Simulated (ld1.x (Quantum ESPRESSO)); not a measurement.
# A TM potential for bromine, from input to tests

Aim: build the potential from the settings below, then test how well it stands in for the atom: other configurations, scattering, ghost states and the plane-wave cutoff that it needs.

Method: ld1.x (Quantum ESPRESSO) 7.5, PBEsol, scalar-relativistic.

15 further runs of the same task are left out: 10 that didn't finish, 5 set aside as unsound or not needed.

## Step 1: Starting point

The settings as typed:

| Quantity | Value |
| --- | --- |
| element | bromine (Br, Z = 35) |
| type | norm-conserving Troullier–Martins (Kleinman–Bylander form) |
| frozen core | [Ne] 3s2 |
| valence charge | 23 |
| reference configuration | 3p6 3d10 4s2 4p4.75 (charge +0.25) |
| partial waves | 3p (bound): rc 0.80 bohr; 3d (bound): rc 0.70 bohr; 4s (bound): rc 1.45 bohr |
| occupied shells without a wave | 4p |
| local potential | the s channel |
| core correction | Bessel-smoothed model core inside 0.50 bohr |

The nodes and maxima of the atom's own shells, from an earlier all-electron run, set the scale for the radii.

All-electron outer shells of the reference configuration (PBEsol, scalar-relativistic, ld1.x):

```json
{"shell": "2p", "level (eV)": "-1530.49", "outermost node (bohr)": "–", "outermost maximum (bohr)": "0.13"}
{"shell": "3s", "level (eV)": "-240.26", "outermost node (bohr)": "0.23", "outermost maximum (bohr)": "0.48"}
{"shell": "3p", "level (eV)": "-175.88", "outermost node (bohr)": "0.21", "outermost maximum (bohr)": "0.48"}
{"shell": "3d", "level (eV)": "-69.33", "outermost node (bohr)": "–", "outermost maximum (bohr)": "0.43"}
{"shell": "4s", "level (eV)": "-22.57", "outermost node (bohr)": "0.67", "outermost maximum (bohr)": "1.41"}
{"shell": "4p", "level (eV)": "-10.13", "outermost node (bohr)": "0.70", "outermost maximum (bohr)": "1.66"}
```

## Step 2: Generation

Br.in

```
 &input
   title='Br', zed=35., rel=1, dft='PBESOL', iswitch=3,
   config='[Ar] 3d10 4s2 4p4.75',
   nld=3, rlderiv=1.60, eminld=-15.0, emaxld=5.0, deld=0.04
 /
 &inputp
   pseudotype=2, tm=.true., lloc=0,
   nlcc=.true., new_core_ps=.true., rcore=0.50,
   file_pseudopw='Br.UPF', file_wfcaegen='ae.wfc', file_wfcncgen='nc.wfc', file_beta='beta', file_chi='chi'
 /
3
3P  2  1   6.00   0.00  0.80  0.80  0.0
3D  3  2  10.00   0.00  0.70  0.70  0.0
4S  1  0   2.00   0.00  1.45  1.45  0.0
 &test
   configts(1)='3p6 3d10 4s2 4p4.75'
 /
```

Launch:

```console
$ ld1.x < Br.in > Br.out
```

What the program wrote to Br.out (without the banner and most projector matrices):

```text
     Program LD1 v.7.5
     --------------------------- All-electron run ----------------------------

     Br
     scalar relativistic calculation

     atomic number is 35.00
     dft =PBESOL   lsd =0 sic =0 latt =0  beta=0.20 tr2=1.0E-14
     Exchange-correlation= PBESOL
                           (   1   4  10   8   0   0   0)
     mesh =1213 r(mesh) =  98.95369 a.u. xmin = -7.00 dx = 0.01250
     1 Ry =  13.60569312 eV, c = 137.03599908

     n l     nl                  e(Ry)          e(Ha)          e(eV)
     1 0     1S 1( 2.00)      -978.3153      -489.1577    -13310.6580
     2 0     2S 1( 2.00)      -127.4803       -63.7401     -1734.4573
     2 1     2P 1( 6.00)      -112.4893       -56.2446     -1530.4943
     3 0     3S 1( 2.00)       -17.6586        -8.8293      -240.2571
     3 1     3P 1( 6.00)       -12.9270        -6.4635      -175.8807
     3 2     3D 1(10.00)        -5.0960        -2.5480       -69.3343
     4 0     4S 1( 2.00)        -1.6588        -0.8294       -22.5688
     4 1     4P 1( 4.75)        -0.7448        -0.3724       -10.1337

     final scf error:  3.3E-15 reached in  37 iterations

     Etot =   -5209.215500 Ry,   -2604.607750 Ha,  -70874.987507 eV

     Ekin =    5321.454516 Ry,    2660.727258 Ha,   72402.077118 eV
     Encl =  -12558.517019 Ry,   -6279.258510 Ha, -170867.328644 eV
     Eh   =    2208.375685 Ry,    1104.187843 Ha,   30046.481874 eV
     Exc  =    -180.528683 Ry,     -90.264341 Ha,   -2456.217855 eV

     normalization and overlap integrals

     s(1S/1S) =  1.000000  <r> =   0.0428  <r2> =    0.0025  r(max) =   0.0279
     s(2S/2S) =  1.000000  <r> =   0.1897  <r2> =    0.0424  r(max) =   0.1584
     s(2P/2P) =  1.000000  <r> =   0.1655  <r2> =    0.0335  r(max) =   0.1280
     s(3S/3S) =  1.000000  <r> =   0.5519  <r2> =    0.3504  r(max) =   0.4817
     s(3P/3P) =  1.000000  <r> =   0.5644  <r2> =    0.3733  r(max) =   0.4817
     s(3D/3D) =  1.000000  <r> =   0.5905  <r2> =    0.4328  r(max) =   0.4305
     s(4S/4S) =  1.000000  <r> =   1.6645  <r2> =    3.1766  r(max) =   1.4115
     s(4P/4P) =  1.000000  <r> =   2.0614  <r2> =    4.9840  r(max) =   1.6606

     ------------------------ End of All-electron run ------------------------

     --------------------- Generating NC pseudopotential ---------------------

      Generating local pot.: lloc=0, matching radius rcloc =   1.4500

      Computing core charge for nlcc:

       r > 0.50 : true rho core
      Core charge pseudized with two Bessel functions
      Integrated core pseudo-charge :   7.63

      Wfc   3P  rcut= 0.794  Using Troullier-Martins method

      Wfc   3D  rcut= 0.701  Using Troullier-Martins method

     ------------------- End of pseudopotential generation -------------------

     [... the all-electron block is printed once more ...]


     Computing logarithmic derivative in   1.60950

       Warning: n=2, l=1 expected 0 nodes, found 1
       Setting wfc to zero for this iteration
       (This warning will only be printed once per wavefunction)

       Warning: n=3, l=2 expected 0 nodes, found 1
       Setting wfc to zero for this iteration
       (This warning will only be printed once per wavefunction)

     Computing logarithmic derivative in   1.60950
     Computing the partial wave expansion
       no projector for channel:   0
     R is outside the sphere for l=    1 j= 0.00
     R is outside the sphere for l=    2 j= 0.00

     ---------------------- Testing the pseudopotential ----------------------

     Br
     scalar relativistic calculation

     atomic number is 35.00   valence charge is 23.00
     dft =PBESOL   lsd =0 sic =0 latt =0  beta=0.20 tr2=1.0E-14
     mesh =1213 r(mesh) =  98.95369 xmin = -7.00 dx = 0.01250

     n l     nl             e AE (Ry)        e PS (Ry)    De AE-PS (Ry)
     2 1     3P   1( 6.00)      -12.92699      -12.92713        0.00014
     3 2     3D   1(10.00)       -5.09597       -5.09609        0.00012
     1 0     4S   1( 2.00)       -1.65878       -1.65879        0.00001
     3 1     4P   1( 4.75)       -0.74482       -0.46185       -0.28297  !

     eps = 3.7E-15  iter = 22

     Etot =   -5209.215500 Ry,   -2604.607750 Ha,  -70874.987507 eV
     Etotps =  -659.026845 Ry,    -329.513423 Ha,   -8966.517018 eV

     Ekin =     500.954871 Ry,     250.477435 Ha,    6815.838242 eV
     Encl =    -933.340592 Ry,    -466.670296 Ha,  -12698.745672 eV
     Ehrt =     527.959600 Ry,     263.979800 Ha,    7183.256295 eV
     Ecxc =     -69.141105 Ry,     -34.570553 Ha,    -940.712663 eV
     (Ecc =      -9.221154 Ry,      -4.610577 Ha,    -125.460190 eV)
     Epseu=    -685.459619 Ry,    -342.729809 Ha,   -9326.153220 eV

     ---------------------- End of pseudopotential test ----------------------
```

Wall time 1.9 s (1 thread of Neoverse-V1, shared host). This counts the later configuration tests of the new file too.

All-electron and pseudo partial waves u(r) = r·R(r), from the program's wave files:

| r (bohr) | 3d AE | 3d PS |
| --- | --- | --- |
| 0.072 | 0.1205 | 0.0400 |
| 0.145 | 0.4820 | 0.2757 |
| 0.217 | 0.8532 | 0.6943 |
| 0.290 | 1.1205 | 1.1079 |
| 0.362 | 1.2589 | 1.3311 |
| 0.435 | 1.2956 | 1.3613 |
| 0.507 | 1.2619 | 1.2894 |
| 0.580 | 1.1852 | 1.1897 |
| 0.652 | 1.0877 | 1.0877 |
| 0.725 | 0.9800 | 0.9800 |
| 0.798 | 0.8719 | 0.8719 |
| 0.870 | 0.7699 | 0.7699 |
| 0.942 | 0.6750 | 0.6750 |
| 1.015 | 0.5876 | 0.5876 |
| 1.088 | 0.5093 | 0.5093 |
| 1.160 | 0.4410 | 0.4410 |
| 1.232 | 0.3808 | 0.3808 |
| 1.305 | 0.3274 | 0.3274 |
| 1.378 | 0.2810 | 0.2810 |
| 1.450 | 0.2413 | 0.2413 |
| 1.522 | 0.2069 | 0.2069 |
| 1.595 | 0.1769 | 0.1769 |
| 1.668 | 0.1510 | 0.1510 |
| 1.740 | 0.1291 | 0.1291 |
| 1.812 | 0.1103 | 0.1103 |
| 1.885 | 0.0940 | 0.0940 |

## Step 3: Testing the new file in other configurations

Br.test.in

```
 &input
   title='Br', zed=35., rel=1, dft='PBESOL', iswitch=2,
   config='[Ar] 3d10 4s2 4p4.75'
 /
 &test
   file_pseudo='Br.UPF', nconf=8,
   configts(1)='3p6 3d10 4s2 4p4.75',
   configts(2)='3p6 3d10 4s2 4p5',
   configts(3)='3p6 3d10 4s2 4p4',
   configts(4)='3p6 3d10 4s2 4p3',
   configts(5)='3p6 3d10 4s2 4p2',
   configts(6)='3p5 3d10 4s2 4p5',
   configts(7)='3p6 3d9 4s2 4p6',
   configts(8)='3p6 3d9 4s2 4p5'
 /
```

Launch:

```console
$ ld1.x < Br.test.in > Br.test.out
```

Br.test.out, the pseudopotential blocks, each with the warnings that came before it:

```text
     Warning: n=2, l=1 expected 0 nodes, found 1
     Warning: n=3, l=2 expected 0 nodes, found 1
     ---------------------- Testing the pseudopotential ----------------------

     Br
     scalar relativistic calculation

     atomic number is 35.00   valence charge is 23.00
     dft =PBESOL   lsd =0 sic =0 latt =0  beta=0.20 tr2=1.0E-14
     mesh =1213 r(mesh) =  98.95369 xmin = -7.00 dx = 0.01250

     n l     nl             e AE (Ry)        e PS (Ry)    De AE-PS (Ry)
     2 1     3P   1( 6.00)      -12.92699      -12.92713        0.00014
     3 2     3D   1(10.00)       -5.09597       -5.09609        0.00012
     1 0     4S   1( 2.00)       -1.65878       -1.65879        0.00001
     3 1     4P   1( 4.75)       -0.74482       -0.46185       -0.28297  !

     eps = 2.4E-15  iter = 22

     Etot =   -5209.215500 Ry,   -2604.607750 Ha,  -70874.987507 eV
     Etotps =  -659.026845 Ry,    -329.513422 Ha,   -8966.517012 eV

     Ekin =     500.954872 Ry,     250.477436 Ha,    6815.838250 eV
     Encl =    -933.340592 Ry,    -466.670296 Ha,  -12698.745669 eV
     Ehrt =     527.959600 Ry,     263.979800 Ha,    7183.256293 eV
     Ecxc =     -69.141105 Ry,     -34.570553 Ha,    -940.712663 eV
     (Ecc =      -9.221154 Ry,      -4.610577 Ha,    -125.460190 eV)
     Epseu=    -685.459619 Ry,    -342.729809 Ha,   -9326.153223 eV

     ---------------------- End of pseudopotential test ----------------------

     Warning: n=3, l=1 expected 1 nodes, found 2
     ---------------------- Testing the pseudopotential ----------------------

     Br
     [...]
     n l     nl             e AE (Ry)        e PS (Ry)    De AE-PS (Ry)
     2 1     3P   1( 6.00)      -12.73409      -12.77982        0.04573  !
     3 2     3D   1(10.00)       -4.90328       -4.94879        0.04551  !
     1 0     4S   1( 2.00)       -1.47978       -1.51506        0.03528  !
     3 1     4P   1( 5.00)       -0.57733       -0.33106       -0.24627  !

     eps = 5.9E-16  iter = 26

     Etot =   -5209.380599 Ry,   -2604.690299 Ha,  -70877.233786 eV
     Etotps =  -659.125800 Ry,    -329.562900 Ha,   -8967.863361 eV
     dEtot_ae =      -0.165098 Ry
     dEtot_ps =      -0.098955 Ry,   Delta E=      -0.066144 Ry

     [...]
     ---------------------- End of pseudopotential test ----------------------

     ---------------------- Testing the pseudopotential ----------------------

     Br
     [...]
     n l     nl             e AE (Ry)        e PS (Ry)    De AE-PS (Ry)
     2 1     3P   1( 6.00)      -13.55852      -13.42368       -0.13484  !
     3 2     3D   1(10.00)       -5.72650       -5.59255       -0.13395  !
     1 0     4S   1( 2.00)       -2.23456       -2.13734       -0.09722  !
     3 1     4P   1( 4.00)       -1.28438       -0.89503       -0.38935  !

     eps = 2.7E-15  iter = 16

     Etot =   -5208.457936 Ry,   -2604.228968 Ha,  -70864.680322 eV
     Etotps =  -658.521541 Ry,    -329.260771 Ha,   -8959.642007 eV
     dEtot_ae =       0.757564 Ry
     dEtot_ps =       0.505304 Ry,   Delta E=       0.252261 Ry

     [...]
     ---------------------- End of pseudopotential test ----------------------

     ---------------------- Testing the pseudopotential ----------------------

     Br
     [...]
     n l     nl             e AE (Ry)        e PS (Ry)    De AE-PS (Ry)
     2 1     3P   1( 6.00)      -14.50693      -14.19022       -0.31670  !
     3 2     3D   1(10.00)       -6.67260       -6.35873       -0.31387  !
     1 0     4S   1( 2.00)       -3.07656       -2.86251       -0.21405  !
     3 1     4P   1( 3.00)       -2.07585       -1.54892       -0.52693  !

     eps = 8.3E-15  iter = 18

     Etot =   -5206.784285 Ry,   -2603.392143 Ha,  -70841.909142 eV
     Etotps =  -657.305967 Ry,    -328.652983 Ha,   -8943.103273 eV
     dEtot_ae =       2.431215 Ry
     dEtot_ps =       1.720878 Ry,   Delta E=       0.710337 Ry

     [...]
     ---------------------- End of pseudopotential test ----------------------

     ---------------------- Testing the pseudopotential ----------------------

     Br
     [...]
     n l     nl             e AE (Ry)        e PS (Ry)    De AE-PS (Ry)
     2 1     3P   1( 6.00)      -15.55970      -15.05298       -0.50672  !
     3 2     3D   1(10.00)       -7.72184       -7.22074       -0.50110  !
     1 0     4S   1( 2.00)       -3.98665       -3.66433       -0.32232  !
     3 1     4P   1( 2.00)       -2.93419       -2.27112       -0.66308  !

     eps = 2.6E-15  iter = 12

     Etot =   -5204.284670 Ry,   -2602.142335 Ha,  -70807.900139 eV
     Etotps =  -655.400991 Ry,    -327.700496 Ha,   -8917.184761 eV
     dEtot_ae =       4.930831 Ry
     dEtot_ps =       3.625854 Ry,   Delta E=       1.304977 Ry

     [...]
     ---------------------- End of pseudopotential test ----------------------

     ---------------------- Testing the pseudopotential ----------------------

     Br
     [...]
     n l     nl             e AE (Ry)        e PS (Ry)    De AE-PS (Ry)
     2 1     3P   1( 5.00)      -14.54094      -14.76110        0.22016  !
     3 2     3D   1(10.00)       -6.67780       -6.90292        0.22512  !
     1 0     4S   1( 2.00)       -2.43720       -2.41508       -0.02213  !
     3 1     4P   1( 5.00)       -1.42044       -0.99097       -0.42947  !

     eps = 1.3E-15  iter = 20

     Etot =   -5195.766584 Ry,   -2597.883292 Ha,  -70692.005680 eV
     Etotps =  -645.375014 Ry,    -322.687507 Ha,   -8780.774390 eV
     dEtot_ae =      13.448916 Ry
     dEtot_ps =      13.651831 Ry,   Delta E=      -0.202915 Ry

     [...]
     ---------------------- End of pseudopotential test ----------------------

     ---------------------- Testing the pseudopotential ----------------------

     Br
     [...]
     n l     nl             e AE (Ry)        e PS (Ry)    De AE-PS (Ry)
     2 1     3P   1( 6.00)      -13.65274      -14.06300        0.41026  !
     3 2     3D   1( 9.00)       -5.81016       -6.20745        0.39729  !
     1 0     4S   1( 2.00)       -1.64339       -1.75443        0.11104  !
     3 1     4P   1( 6.00)       -0.67289       -0.39246       -0.28042  !

     eps = 4.6E-15  iter = 31

     Etot =   -5204.653541 Ry,   -2602.326771 Ha,  -70812.918891 eV
     Etotps =  -653.915393 Ry,    -326.957696 Ha,   -8896.972161 eV
     dEtot_ae =       4.561959 Ry
     dEtot_ps =       5.111452 Ry,   Delta E=      -0.549493 Ry

     [...]
     ---------------------- End of pseudopotential test ----------------------

     ---------------------- Testing the pseudopotential ----------------------

     Br
     [...]
     n l     nl             e AE (Ry)        e PS (Ry)    De AE-PS (Ry)
     2 1     3P   1( 6.00)      -14.51480      -14.74012        0.22533  !
     3 2     3D   1( 9.00)       -6.67121       -6.88450        0.21329  !
     1 0     4S   1( 2.00)       -2.43411       -2.41015       -0.02395  !
     3 1     4P   1( 5.00)       -1.41903       -0.99081       -0.42822  !

     eps = 8.8E-15  iter = 19

     Etot =   -5203.615399 Ry,   -2601.807700 Ha,  -70798.794254 eV
     Etotps =  -653.231922 Ry,    -326.615961 Ha,   -8887.673075 eV
     dEtot_ae =       5.600101 Ry
     dEtot_ps =       5.794923 Ry,   Delta E=      -0.194822 Ry

     [...]
     ---------------------- End of pseudopotential test ----------------------
```

Excitation and ionisation energies from 3p6 3d10 4s2 4p4.75, with the error of the potential. A star marks tests that logged a warning.

| valence configuration | charge | ΔE all-electron (eV) | error AE − PS (meV) |
| --- | --- | --- | --- |
| 3p6 3d10 4s2 4p5 * | 0 | -2.246 | -900 |
| 3p6 3d10 4s2 4p4 | +1 | 10.307 | +3432 |
| 3p6 3d10 4s2 4p3 | +2 | 33.078 | +9665 |
| 3p6 3d10 4s2 4p2 | +3 | 67.087 | +17755 |
| 3p5 3d10 4s2 4p5 | +1 | 182.982 | -2761 |
| 3p6 3d9 4s2 4p6 | 0 | 62.069 | -7476 |
| 3p6 3d9 4s2 4p5 | +1 | 76.193 | -2651 |

## Step 4: Scattering by logarithmic derivatives

Taken from the files of the generation run. The phase is arctan(r·u′/u) with u = r·R, unwrapped, with energies in Ry. A pole is an energy at which the radial function vanishes at the test radius. The pseudo phase is shifted by a multiple of π to meet the all-electron one at the reference energy. Levels narrower than the energy grid can be missing from the poles. The last column is the largest difference on the grid between −1 and +1 Ry.

```tsv
channel	radius (bohr)	reference (Ry)	poles AE	poles PS	window around the reference with phases within 0.05 rad (Ry)	largest difference near zero (rad)
s	1.61	-1.66	3.30	3.00	the whole range	0.007
p	1.61	-12.93	-12.88	-12.88	below -4.0	1.109
d	1.61	-5.10	-4.96	-4.96	below -1.1	0.203
```

Phases (rad) along the scan:

| E (Ry) | p AE | p PS | d AE | d PS |
| --- | --- | --- | --- | --- |
| -15.00 | 1.391 | 1.392 | 1.407 | 1.408 |
| -14.04 | 1.377 | 1.379 | 1.401 | 1.402 |
| -13.08 | 1.253 | 1.256 | 1.395 | 1.395 |
| -12.12 | -1.749 | -1.747 | 1.387 | 1.388 |
| -11.16 | -1.769 | -1.766 | 1.378 | 1.380 |
| -10.20 | -1.783 | -1.780 | 1.368 | 1.370 |
| -9.24 | -1.799 | -1.794 | 1.356 | 1.358 |
| -8.28 | -1.817 | -1.810 | 1.340 | 1.343 |
| -7.32 | -1.839 | -1.829 | 1.318 | 1.323 |
| -6.36 | -1.867 | -1.852 | 1.277 | 1.284 |
| -5.40 | -1.904 | -1.881 | 0.983 | 1.000 |
| -4.44 | -1.957 | -1.919 | -1.760 | -1.752 |
| -3.48 | -2.039 | -1.972 | -1.837 | -1.823 |
| -2.52 | -2.182 | -2.049 | -1.890 | -1.867 |
| -1.56 | -2.478 | -2.173 | -1.952 | -1.914 |
| -0.60 | -3.146 | -2.394 | -2.043 | -1.974 |
| 0.36 | -3.931 | -2.822 | -2.197 | -2.061 |
| 1.32 | -4.314 | -3.483 | -2.511 | -2.197 |
| 2.28 | -4.491 | -4.003 | -3.184 | -2.439 |
| 3.24 | -4.590 | -4.276 | -3.927 | -2.896 |
| 4.20 | -4.655 | -4.424 | -4.297 | -3.541 |

## Step 5: Cutoff and ghost test in a Bessel basis

A separate test, outside the generator: the pseudo-atom's Hamiltonian at the reference potential is diagonalised in spherical Bessel functions j_l(qr) that vanish at 20 bohr, with q² up to the cutoff.

All-electron valence levels (Ry): 3p -12.9270, 4p -0.7448, 3d -5.0960, 4s -1.6588. The lowest levels of each channel (Ry) by cutoff; the last column sums, over occupied levels, occupation times the distance from the level at 400 Ry. A positive value at high cutoff is not a bound level.

| cutoff (Ry) | p #1 | p #2 | d #1 | s #1 | f #1 | Σ f·Δε (mRy) |
| --- | --- | --- | --- | --- | --- | --- |
| 8 | -1.5349 | -0.0510 | 0.0203 | -1.4458 | 0.0797 | 121846.1 |
| 18 | -3.0565 | -0.1485 | 0.0192 | -1.6399 | 0.0797 | 111853.3 |
| 35 | -7.5739 | -0.3853 | 0.0191 | -1.6496 | 0.0797 | 83604.4 |
| 55 | -10.9939 | -0.4423 | 0.0186 | -1.6580 | 0.0797 | 62791.6 |
| 90 | -12.7182 | -0.4589 | 0.0116 | -1.6585 | 0.0797 | 52296.4 |
| 140 | -12.9230 | -0.4618 | -1.1482 | -1.6587 | 0.0797 | 39455.5 |
| 230 | -12.9262 | -0.4618 | -4.3282 | -1.6587 | 0.0797 | 7635.4 |
| 400 | -12.9270 | -0.4618 | -5.0913 | -1.6587 | 0.0797 | 0.0 |

The sum stays within 10 mRy only somewhere over 300 Ry and within 1 mRy only somewhere over 300 Ry. The sum leaves out empty levels, which can need more. Ghost test: no level below the all-electron spectrum of its channel (p, d, s, f tested).

## Step 6: Summary of results

| quantity | value |
| --- | --- |
| cutoffs for 10 and 1 mRy, occupied levels | over 300 Ry and over 300 Ry |
| bound ghosts | none found |
| largest miss of a reference level | 3850 meV (4p) |
| largest test error (AE − PS) | +17755 meV, for 3p6 3d10 4s2 4p2 |
| largest phase difference near zero energy, channels read | 1.109 rad |

What this shows: Already in the reference configuration the 4p level is off by 3850 meV; it has no partial wave or projector of its own. By total energies transferability is poor: the largest error is 17755 meV on 67.1 eV, for 3p6 3d10 4s2 4p2. That test lies far up in energy; among those under 40 eV, nearer to bonding, the largest error is 9665 meV. It counts as very hard, with over 300 Ry needed at the looser tolerance. The slowest occupied level is 3d: taken alone it needs over 300 Ry to come within 1 mRy, against 230 Ry for 3p. It is free of bound ghosts as far as tested. Near zero energy the largest phase difference among the channels read is 1.11 rad, in the p channel. These are tests on the free atom; a crystal test is still owed.
